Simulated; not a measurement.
**Rb3Pd3Br: one candidate of a structure search**

Where does this trial cell of Rb3Pd3Br go when cell and atoms are let free?

Method: DFT PBE, scalar-relativistic, plane waves, PAW.

1 further run of the same task is left out (it didn't finish).

### 1 The starting structure

The structure is hexagonal, space group P6/mmm (No. 191). Conventional cell: a = 6.742 Å, b = 6.742 Å, c = 5.425 Å, α = 90.00°, β = 90.00°, γ = 120.00°. Rb (site symmetry mmm) has 2 Pd at 2.71 Å and 2 Br at 3.37 Å and 4 Rb at 3.37 Å in its first shell of neighbours. Pd (site symmetry mmm) has 2 Rb at 2.71 Å in its first shell of neighbours. Br (site symmetry 6/mmm) has 6 Rb at 3.37 Å in its first shell of neighbours.

Structure file:

```
Rb Pd Br
1.0
     6.74157    0.00000    0.00000
    -3.37078    5.83837    0.00000
     0.00000    0.00000    5.42462
Rb Pd Br
3 3 1
Direct
  0.50000 0.00000 0.00000
  0.00000 0.50000 0.00000
  0.50000 0.50000 0.00000
  0.50000 0.00000 0.50000
  0.00000 0.50000 0.50000
  0.50000 0.50000 0.50000
  0.00000 0.00000 0.00000
```

Recipe of the guess: random cell by space group and Wyckoff sites (P6/mmm, No. 191). Lengths come from tabulated atomic sizes and are only a guess.

### 2 The guess as it stands, on a coarse mesh

Input file input.yaml:

```yaml
crystal:
  lattice:
    - [6.74156751, 0.0, 0.0]
    - [-3.37078376, 5.83836873, 0.0]
    - [0.0, 0.0, 5.42461704]
  atoms:
    - { symbol: Rb, position: [0.5, 0.0, 0.0] }
    - { symbol: Rb, position: [0.0, 0.5, 0.0] }
    - { symbol: Rb, position: [0.5, 0.5, 0.0] }
    - { symbol: Pd, position: [0.5, 0.0, 0.5] }
    - { symbol: Pd, position: [0.0, 0.5, 0.5] }
    - { symbol: Pd, position: [0.5, 0.5, 0.5] }
    - { symbol: Br, position: [0.0, 0.0, 0.0] }
basis:
  ecutwfc: 420
kpoints:
  mp_grid: { grid: [3, 3, 4] }
hamiltonian:
  xc: pbe
scf:
  occupations: { method: gaussian, width: 0.1 }
  lower_state_search: "off"
output:
  forces: true
  stress: true
  eigenvalues: true
```

Started as:

```sh
$ dft run input.yaml --threads 1 --pin off --max-ram 2560MiB --backend cpu --events-out ev --progress --plain --runs-dir out
```

Log, cut to the lines that bear on the results:

```text
[...]
SCF converged after 8 iterations
Free energy (F): -33501.127469 eV
[...]
E sigma→0 (E₀):  -33501.120234 eV
Entropy (-TS):   -0.014470 eV (-2.067 meV/atom)
Fermi energy:    7.257988 eV
[...]
--- Forces (eV/Å), atoms counted from 1 ---
  atom   1  Rb    -0.00000000     0.00000000     0.00000000
  atom   2  Rb    -0.00000000     0.00000000     0.00000000
  atom   3  Rb     0.00000000     0.00000000     0.00000000
  atom   4  Pd     0.00000000    -0.00000000     0.00000000
  atom   5  Pd    -0.00000000    -0.00000000     0.00000000
  atom   6  Pd    -0.00000000    -0.00000000     0.00000000
  atom   7  Br     0.00000000    -0.00000000     0.00000000
[...]
--- Stress (GPa, compression-positive) ---
       -0.596475      -0.000000       0.000000
       -0.000000      -0.596475       0.000000
        0.000000       0.000000       6.829877
  P = ⅓ Tr σ = 1.8790 GPa (18.790 kbar)
--- Band table (eV; the first three rows and the last of 9) ---
[...]
```

Wall time 2.2 s (1 thread of AMD EPYC 9R45 (Zen 5), shared host); peak memory 0.51 GiB.

From the probe: pressure 1.9 GPa, largest force 0.00 eV/Å, gap on this mesh none (metal). A guess like this is first relaxed loosely on the coarse mesh.

### 3 Spin check on a coarse mesh

input.yaml, as its differences from that of step 2:

```diff
@@ -9,5 +9,5 @@
     - { symbol: Rb, position: [0.5, 0.5, 0.0] }
-    - { symbol: Pd, position: [0.5, 0.0, 0.5] }
-    - { symbol: Pd, position: [0.0, 0.5, 0.5] }
-    - { symbol: Pd, position: [0.5, 0.5, 0.5] }
+    - { symbol: Pd, position: [0.5, 0.0, 0.5], spin: 1.0 }
+    - { symbol: Pd, position: [0.0, 0.5, 0.5], spin: 1.0 }
+    - { symbol: Pd, position: [0.5, 0.5, 0.5], spin: 1.0 }
     - { symbol: Br, position: [0.0, 0.0, 0.0] }
@@ -26 +26,4 @@
   eigenvalues: true
+  populations: true
+magnetization:
+  spin_polarized: true
```

Started as:

```sh
$ dft run input.yaml --threads 1 --pin off --max-ram 2560MiB --backend cpu --events-out ev --progress --plain --runs-dir out
```

Log, cut to the lines that bear on the results:

```text
[...]
SCF converged after 16 iterations
Magnetization: 0.0000 μB (44.0000 up, 44.0000 down)
Absolute magnetization: 0.0000 μB (∫|ρ↑−ρ↓|, with the PAW one-centre terms)
Spin contamination: 0.0000 ħ² per cell (⟨S²⟩ above its minimum at these occupations)
[...]
Free energy (F): -33501.127469 eV
[...]
E sigma→0 (E₀):  -33501.120234 eV
Entropy (-TS):   -0.014470 eV (-2.067 meV/atom)
Fermi energy:    7.257974 eV
[...]
        0.000000       0.000000       6.829771
  P = ⅓ Tr σ = 1.8789 GPa (18.789 kbar)
--- Band table (eV; the first three rows and the last of 18) ---
[...]
--- Löwdin populations: 7 sites ---
  site symbol       q [e]    m [muB]
     0     Rb      8.6139     0.0000
     1     Rb      8.6139     0.0000
     2     Rb      8.6139     0.0000
     3     Pd     17.7703    -0.0000
     4     Pd     17.7703    -0.0000
     5     Pd     17.7703    -0.0000
     6     Br      7.7074     0.0000
  spilling = 0.012955 (of n_electrons = 88.000000)
```

Wall time 7.5 s (1 thread of AMD EPYC 9R45 (Zen 5), shared host); peak memory 0.61 GiB.

By site:

```tsv
atom	Löwdin electrons
Rb1	8.61
Rb2	8.61
Rb3	8.61
Pd4	17.77
Pd5	17.77
Pd6	17.77
Br7	7.71
```

The Löwdin counts miss 1.14 of the 88 electrons, which the atomic orbitals do not span, so they are no charges.

The same cell is solved with trial moments on Pd. The largest site moment that stays is 0.00 μB and the cell's total 0.00 μB. The workflow keeps spin only above 0.25 μB on a site, so the next run goes without spin.

(Continued in part 2 of 3.)
